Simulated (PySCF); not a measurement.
# C₄H₉FSi: runs on many settings

Which settings matter for C₄H₉FSi (`FC[C@@H]1CC[SiH2]1`)?

Computed with PySCF 2.14.0, with density-fitted response routines of our own, on a single molecule, in the gas phase or a continuum. Atoms count from 0, in the outputs and in this text.

## 1. The molecule as given

15 atoms, charge 0, multiplicity 1; geometry from: GFN2-xTB.

Bonds of the start (Å): F0–C1 1.38, C1–C2 1.51, C2–C3 1.54, C3–C4 1.54, C4–Si5 1.91, Si5–C2 1.93, C1–H6 1.10, C1–H7 1.10, C2–H8 1.09, C3–H9 1.09, C3–H10 1.09, C4–H11 1.09, C4–H12 1.09, Si5–H13 1.46, Si5–H14 1.46.

## 2. Nuclear shieldings: PBE0/pcSseg-1

The job: settings as JSON, then the geometry in Å.

```
{"job": {"kind": "nmr", "xc": "PBE0", "basis": "pcSseg-1", "pop": false}, "charge": 0, "multiplicity": 1}
F      1.827800     0.123186    -1.437575
C      1.834064     0.448864    -0.097377
C      0.441103     0.352309     0.484085
C     -0.163648    -1.068122     0.477557
C     -1.586727    -0.746594    -0.022168
Si    -1.046114     1.010333    -0.545954
H      2.532293    -0.248133     0.382654
H      2.227256     1.469035    -0.031266
H      0.484597     0.758294     1.496183
H     -0.135186    -1.565030     1.447423
H      0.362490    -1.694452    -0.241683
H     -2.312581    -0.762100     0.788853
H     -1.944502    -1.426359    -0.791328
H     -0.775869     1.201247    -1.965916
H     -1.749392     2.155512     0.034599
```

Level: GIAO PBE0/pcSseg-1 NMR shielding, non-relativistic, gas phase.

On the command line:

```sh
$ OMP_NUM_THREADS=1 python probes_run.py task.json out
```

The driver reads the jobs from task.json and runs them one after another.

What it wrote:

```text
coarse grid: 12640 points
cycle   1  E = -546.5939073841  dE =  5.445e-01  |g| = 5.484e-01  |ddm| = 3.341e+00
cycle   2  E = -546.5478451113  dE =  4.606e-02  |g| = 7.465e-01  |ddm| = 1.033e+00
cycle   3  E = -546.6560881048  dE = -1.082e-01  |g| = 3.972e-02  |ddm| = 6.263e-01
cycle   4  E = -546.6563236511  dE = -2.355e-04  |g| = 1.782e-02  |ddm| = 4.159e-02
cycle   5  E = -546.6563852525  dE = -6.160e-05  |g| = 6.850e-03  |ddm| = 1.958e-02
cycle   6  E = -546.6563956349  dE = -1.038e-05  |g| = 1.480e-03  |ddm| = 6.904e-03
cycle   7  E = -546.6563961189  dE = -4.840e-07  |g| = 2.456e-04  |ddm| = 1.591e-03
final grid: 116712 points
cycle   8  E = -546.6993228735  dE = -3.448e-05  |g| = 8.368e-03  |ddm| = 2.536e-02
cycle   9  E = -546.6993090673  dE =  1.381e-05  |g| = 1.150e-02  |ddm| = 1.686e-02
cycle  10  E = -546.6993400635  dE = -3.100e-05  |g| = 8.187e-04  |ddm| = 9.826e-03
cycle  11  E = -546.6993401766  dE = -1.131e-07  |g| = 2.397e-04  |ddm| = 8.593e-04
cycle  12  E = -546.6993401861  dE = -9.483e-09  |g| = 5.343e-05  |ddm| = 2.196e-04
cycle  13  E = -546.6993401866  dE = -5.398e-10  |g| = 2.322e-05  |ddm| = 6.920e-05
converged SCF energy = -546.6993401866

GIAO shielding tensors (ppm)
atom      isotropic    diamagn.    paramagn.     s11        s22        s33       span
  0 F      419.037     475.281     -56.244    371.790    423.856    461.464     89.675
  1 C       99.531     238.270    -138.739     65.861     88.531    144.200     78.339
  2 C      154.356     253.199     -98.843    141.182    154.364    167.523     26.341
  3 C      161.132     249.715     -88.583    136.393    166.663    180.339     43.946
  4 C      181.498     252.517     -71.020    165.586    178.248    200.659     35.073
  5 Si     385.803     879.605    -493.801    355.938    367.320    434.151     78.213
  6 H       27.027      28.217      -1.191     22.018     27.150     31.912      9.895
  7 H       27.138      27.879      -0.740     22.231     27.190     31.994      9.763
  8 H       29.738      32.221      -2.483     26.422     28.719     34.072      7.650
  9 H       29.322      31.266      -1.944     24.855     27.241     35.869     11.014
 10 H       29.231      31.945      -2.714     25.808     28.855     33.030      7.222
 11 H       30.288      30.377      -0.089     26.746     27.648     36.471      9.724
 12 H       30.511      30.081       0.430     26.308     27.486     37.738     11.431
 13 H       26.801      29.109      -2.308     23.941     25.692     30.771      6.829
 14 H       26.940      29.238      -2.298     24.174     24.359     32.288      8.114
```

Wall time 16 s (1 thread of Intel Xeon Platinum 8488C, shared host); peak memory 0.71 GiB.

Shifts follow as δ = σ(reference) − σ, with reference shieldings (ppm) from runs at the same level and on the same kind of geometry: 1H TMS 31.72, 13C TMS 186.9, 29Si TMS 349.2, 19F CFCl3 170.9. The references are single molecules in the gas phase, so shifts against H2O, NH3, PH3, H3PO4 or CFCl3 are not on the usual liquid scales and can be off by tens of ppm.

```tsv
atoms	environment	σ (ppm)	δ (ppm)	δ scaled to CDCl3
C1	sp3 CH2 bonded to F	99.5	87.4	83.4
C2	sp3 CH bonded to Si	154.4	32.6	29.9
C3	sp3 CH2 in a ring	161.1	25.8	23.3
C4	sp3 CH2 bonded to Si	181.5	5.4	3.4
H13	hydrogen on a silicon bonded to 2 C, in a 4-membered ring	26.80	4.92	–
H14	hydrogen on a silicon bonded to 2 C, in a 4-membered ring	26.94	4.78	–
H6	hydrogen on an sp3 CH2 bonded to F	27.03	4.69	4.53
H7	hydrogen on an sp3 CH2 bonded to F	27.14	4.58	4.42
H10	hydrogen on an sp3 CH2 in a ring	29.23	2.49	2.45
H9	hydrogen on an sp3 CH2 in a ring	29.32	2.40	2.36
H8	hydrogen on an sp3 CH bonded to Si	29.74	1.98	1.97
H11	hydrogen on an sp3 CH2 bonded to Si	30.29	1.43	1.45
H12	hydrogen on an sp3 CH2 bonded to Si	30.51	1.21	1.24
F0	fluorine on an sp3 carbon	419.0	-248.1	–
Si5	silicon bonded to 2 C, 2 H, in a 4-membered ring	385.8	-36.6	–
```

The scaled column applies a straight-line fit of computed shieldings to shifts measured in CDCl3; 19F shifts take a fit of their own (root-mean-square error 0.16 ppm for H, 1.9 ppm for C).

Ring of atoms C2, C3, C4, Si5: NICS(0) 0.4, NICS(1) -0.6, NICS(1)zz 5.1 ppm (means of both faces). The ring holds saturated atoms, so no π current runs round it: these values come from its σ bonds, any local π bonds and neighbouring rings, and say nothing of aromaticity.

## 3. Indirect couplings: KT3/3-21G in dimethylsulfoxide

Settings changed since step 2:

```diff
@@ -1,2 +1,2 @@
-{"job": {"kind": "nmr", "xc": "PBE0", "basis": "pcSseg-1", "pop": false}, "charge": 0, "multiplicity": 1}
+{"job": {"kind": "j", "xc": "KT3", "basis": "3-21G", "solvent": "dimethylsulfoxide", "grid": 3}, "charge": 0, "multiplicity": 1}
 F      1.827800     0.123186    -1.437575
```

With the program's defaults for keys left out, this is: KT3/3-21G indirect spin-spin coupling, non-relativistic, IEF-PCM dimethylsulfoxide.

What it wrote:

```text
coarse grid: 12640 points
cycle   1  E = -550.1263619600  dE =  1.613e-01  |g| = 6.386e-01  |ddm| = 3.556e+00
cycle   2  E = -550.0129245512  dE =  1.134e-01  |g| = 9.707e-01  |ddm| = 1.888e+00
cycle   3  E = -550.2094522537  dE = -1.965e-01  |g| = 4.696e-02  |ddm| = 1.205e+00
cycle   4  E = -550.2098946790  dE = -4.424e-04  |g| = 2.537e-02  |ddm| = 8.534e-02
cycle   5  E = -550.2100574382  dE = -1.628e-04  |g| = 5.054e-03  |ddm| = 3.542e-02
cycle   6  E = -550.2100641073  dE = -6.669e-06  |g| = 2.214e-03  |ddm| = 1.024e-02
final grid: 178192 points
cycle   7  E = -550.2185696786  dE = -1.394e-04  |g| = 6.800e-03  |ddm| = 3.320e-02
cycle   8  E = -550.2185530615  dE =  1.662e-05  |g| = 1.095e-02  |ddm| = 2.132e-02
cycle   9  E = -550.2185801448  dE = -2.708e-05  |g| = 4.868e-04  |ddm| = 1.390e-02
cycle  10  E = -550.2185802006  dE = -5.577e-08  |g| = 1.986e-04  |ddm| = 8.619e-04
cycle  11  E = -550.2185802110  dE = -1.045e-08  |g| = 4.528e-05  |ddm| = 3.114e-04
cycle  12  E = -550.2185802117  dE = -6.198e-10  |g| = 9.316e-06  |ddm| = 7.387e-05
converged SCF energy = -550.2185802117

Indirect spin-spin couplings (Hz)
  i      j    bonds     total        FC       PSO       DSO        SD
  0 F    1 C    1   -206.570  -240.865    19.455     1.020    13.820
  0 F    2 C    2     22.699    22.150    -0.399     0.118     0.829
  0 F    3 C    3     -1.207    -1.005    -0.178     0.068    -0.093
  0 F    4 C    4      1.187     1.237     0.046    -0.077    -0.018
  0 F    5 Si   3     -4.589    -5.731     1.285    -0.054    -0.089
  0 F    6 H    2     50.467    46.364     8.153    -0.608    -3.441
  0 F    7 H    2     45.262    41.555     7.751    -0.632    -3.412
  0 F    8 H    3     24.603    26.272     0.255    -1.739    -0.185
  0 F    9 H    4     -0.313    -0.255     1.147    -1.041    -0.164
  0 F   10 H    4      1.556     0.839    -0.282     1.251    -0.252
  0 F   13 H    4      3.481     3.038    -0.693     1.023     0.113
  0 F   14 H    4      1.991     2.762     0.414    -1.100    -0.085
  1 C    2 C    1     24.776    25.247    -0.764     0.293         -
  1 C    3 C    2     -1.816    -1.818    -0.040     0.041         -
  1 C    4 C    3      3.481     3.514     0.015    -0.048         -
  1 C    5 Si   2      2.950     2.968    -0.072    -0.005     0.059
  1 C    6 H    1    115.733   114.589    -0.007     1.150         -
  1 C    7 H    1    114.844   113.681     0.022     1.141         -
  1 C    8 H    2     -0.461    -0.568     0.014     0.093         -
  1 C    9 H    3      0.900     0.980     0.056    -0.137         -
  1 C   10 H    3      5.356     5.208    -0.103     0.252         -
  1 C   11 H    4     -0.840    -0.667     0.141    -0.313         -
  1 C   12 H    4      0.922     1.068     0.100    -0.246         -
  1 C   13 H    3      1.406     1.410     0.006    -0.010         -
  1 C   14 H    3      0.623     0.805     0.046    -0.228         -
  2 C    3 C    1     21.493    20.825     0.395     0.273         -
  2 C    4 C    2     -0.419    -0.392    -0.090     0.063         -
  2 C    5 Si   1    -30.232   -28.683    -0.514    -0.119    -0.916
  2 C    6 H    2     -1.421    -1.414    -0.008     0.001         -
  2 C    7 H    2     -0.206    -0.156    -0.068     0.019         -
  2 C    8 H    1    104.186   102.002     0.950     1.235         -
  2 C    9 H    2     -3.070    -3.215     0.179    -0.034         -
  2 C   10 H    2     -3.617    -3.893     0.214     0.063         -
  2 C   11 H    3      0.726     0.826     0.034    -0.135         -
  2 C   12 H    3      6.897     7.165     0.066    -0.334         -
  2 C   13 H    2     -2.554    -2.498     0.113    -0.169         -
  2 C   14 H    2     -1.004    -0.940     0.098    -0.162         -
  3 C    4 C    1     21.956    21.229     0.494     0.233         -
  3 C    5 Si   2      4.864     4.543     0.258    -0.022     0.085
  3 C    6 H    3      4.629     4.489     0.022     0.118         -
  3 C    7 H    3      7.285     7.497     0.172    -0.384         -
  3 C    8 H    2     -4.407    -4.572     0.182    -0.018         -
  3 C    9 H    1    107.645   105.895     0.758     0.993         -
  3 C   10 H    1    108.240   106.412     0.746     1.082         -
  3 C   11 H    2     -4.339    -4.477     0.219    -0.081         -
  3 C   12 H    2     -3.510    -3.620     0.220    -0.110         -
  3 C   13 H    3      0.071     0.330    -0.021    -0.238         -
  3 C   14 H    3      3.239     3.613     0.014    -0.387         -
  4 C    5 Si   1    -30.437   -29.202    -0.317    -0.094    -0.824
  4 C    6 H    4     -0.774    -0.647     0.138    -0.265         -
  4 C    8 H    3      0.539     0.640     0.066    -0.167         -
  4 C    9 H    2     -3.396    -3.508     0.250    -0.138         -
  4 C   10 H    2     -3.949    -4.106     0.202    -0.045         -
  4 C   11 H    1    102.970   100.994     1.037     0.940         -
  4 C   12 H    1    102.570   100.634     1.011     0.925         -
  4 C   13 H    2     -1.319    -1.198     0.118    -0.240         -
  4 C   14 H    2     -1.159    -1.003     0.125    -0.282         -
  5 Si   6 H    3     -8.232    -8.247    -0.221     0.280    -0.044
  5 Si   7 H    3     -2.473    -2.430    -0.062     0.041    -0.022
  5 Si   8 H    2      5.560     5.836    -0.245     0.080    -0.111
  5 Si   9 H    3    -10.679   -11.052    -0.003     0.297     0.078
  5 Si  10 H    3     -0.861    -1.115     0.043     0.134     0.077
  5 Si  11 H    2      5.506     5.727    -0.208     0.117    -0.130
  5 Si  12 H    2      5.812     6.119    -0.222     0.146    -0.230
  5 Si  13 H    1   -128.142  -128.632     1.124    -0.352    -0.282
  5 Si  14 H    1   -121.588  -122.127     1.111    -0.318    -0.254
  6 H    7 H    2    -11.717   -10.766     0.897    -1.848         -
  6 H    8 H    3      0.881     1.013     0.143    -0.275         -
  6 H   11 H    5     -0.582     0.040     0.520    -1.142         -
  6 H   12 H    5     -0.521     0.059     0.450    -1.030         -
  6 H   13 H    4     -1.836    -0.930     0.479    -1.385         -
  6 H   14 H    4     -1.116    -0.171     0.461    -1.405         -
  7 H    8 H    3      2.148     1.962    -0.051     0.238         -
  7 H    9 H    4     -1.256    -0.444     0.624    -1.435         -
  7 H   10 H    4     -1.506    -0.495     0.628    -1.639         -
  7 H   11 H    5     -0.685     0.079     0.527    -1.291         -
  7 H   12 H    5     -0.826     0.024     0.536    -1.387         -
  7 H   13 H    4     -0.251    -0.116     0.022    -0.157         -
  7 H   14 H    4     -0.301     0.003     0.043    -0.347         -
  8 H    9 H    3      9.706     9.415    -0.211     0.503         -
  8 H   10 H    3      7.224     8.451     0.935    -2.162         -
  8 H   12 H    4     -2.591    -1.415     0.785    -1.961         -
  8 H   13 H    3      3.146     4.717     0.480    -2.050         -
  8 H   14 H    3      3.333     3.285    -0.083     0.131         -
  9 H   10 H    2    -15.233   -14.413     0.950    -1.770         -
  9 H   11 H    3     10.104     9.947    -0.144     0.301         -
  9 H   12 H    3      1.340     2.288     0.638    -1.586         -
  9 H   13 H    4     -0.976     0.306     0.570    -1.852         -
  9 H   14 H    4      2.105     3.009     0.367    -1.271         -
 10 H   11 H    3      7.270     8.582     0.894    -2.206         -
 10 H   12 H    3     10.002     9.696    -0.219     0.525         -
 10 H   13 H    4     -0.189     0.066    -0.005    -0.250         -
 10 H   14 H    4     -1.722    -0.216     0.473    -1.979         -
 11 H   12 H    2    -17.782   -16.849     1.044    -1.976         -
 11 H   13 H    3      4.025     5.650     0.452    -2.077         -
 11 H   14 H    3      3.163     3.315    -0.028    -0.125         -
 12 H   13 H    3      3.514     3.670    -0.010    -0.146         -
 12 H   14 H    3      1.307     2.688     0.403    -1.785         -
 13 H   14 H    2      5.606     7.486     0.099    -1.979         -
```

Wall time 7.8 s (1 thread of Intel Xeon Platinum 8488C, shared host); peak memory 0.52 GiB.

This basis has no tight s functions, so the Fermi-contact terms are rough.

A choice of the couplings up to four bonds, sorted by the number of bonds; isotopes 13C, 19F, 1H, 29Si:

```tsv
pair	bonds	J (Hz)	Fermi contact (Hz)	dihedral (°)
F0–C1	1	-206.6	-240.9	–
Si5–H13	1	-128.1	-128.6	–
Si5–H14	1	-121.6	-122.1	–
C1–H6	1	115.7	114.6	–
C1–H7	1	114.8	113.7	–
C3–H10	1	108.2	106.4	–
C3–H9	1	107.6	105.9	–
C2–H8	1	104.2	102.0	–
C4–H11	1	103.0	101.0	–
F0–H6	2	50.5	46.4	–
F0–H7	2	45.3	41.6	–
F0–C2	2	22.7	22.1	–
H11–H12	2	-17.8	-16.8	–
H9–H10	2	-15.2	-14.4	–
H6–H7	2	-11.7	-10.8	–
Si5–H12	2	5.8	6.1	–
H13–H14	2	5.6	7.5	–
Si5–H8	2	5.6	5.8	–
F0–H8	3	24.6	26.3	-172
Si5–H9	3	-10.7	-11.1	–
H9–H11	3	10.1	9.9	19
H10–H12	3	10.0	9.7	19
H8–H9	3	9.7	9.4	-20
Si5–H6	3	-8.2	-8.2	-160
C3–H7	3	7.3	7.5	-178
H10–H11	3	7.3	8.6	141
H8–H10	3	7.2	8.5	-141
F0–H13	4	3.5	3.0	–
H8–H12	4	-2.6	-1.4	–
H9–H14	4	2.1	3.0	–
F0–H14	4	2.0	2.8	–
H6–H13	4	-1.8	-0.9	–
H10–H14	4	-1.7	-0.2	–
F0–H10	4	1.6	0.8	–
H7–H10	4	-1.5	-0.5	–
H7–H9	4	-1.3	-0.4	–
```

The spin-dipole term was solved for some atoms only; pairs without it lack that part.

Shifts (PBE0/pcSseg-1, scaled to CDCl3 for protons on carbon, raw for the others) and these couplings together give the proton spectrum at 500 MHz below.

1H NMR δ 4.92 (m, 1H), 4.78 (m, 1H), 4.53 (m, 1H), 4.42 (m, 1H), 2.45 (m, 1H), 2.36 (m, 1H), 1.97 (m, 1H), 1.45 (m, 1H), 1.24 (m, 1H).

(Part 1 of 2 ends here.)
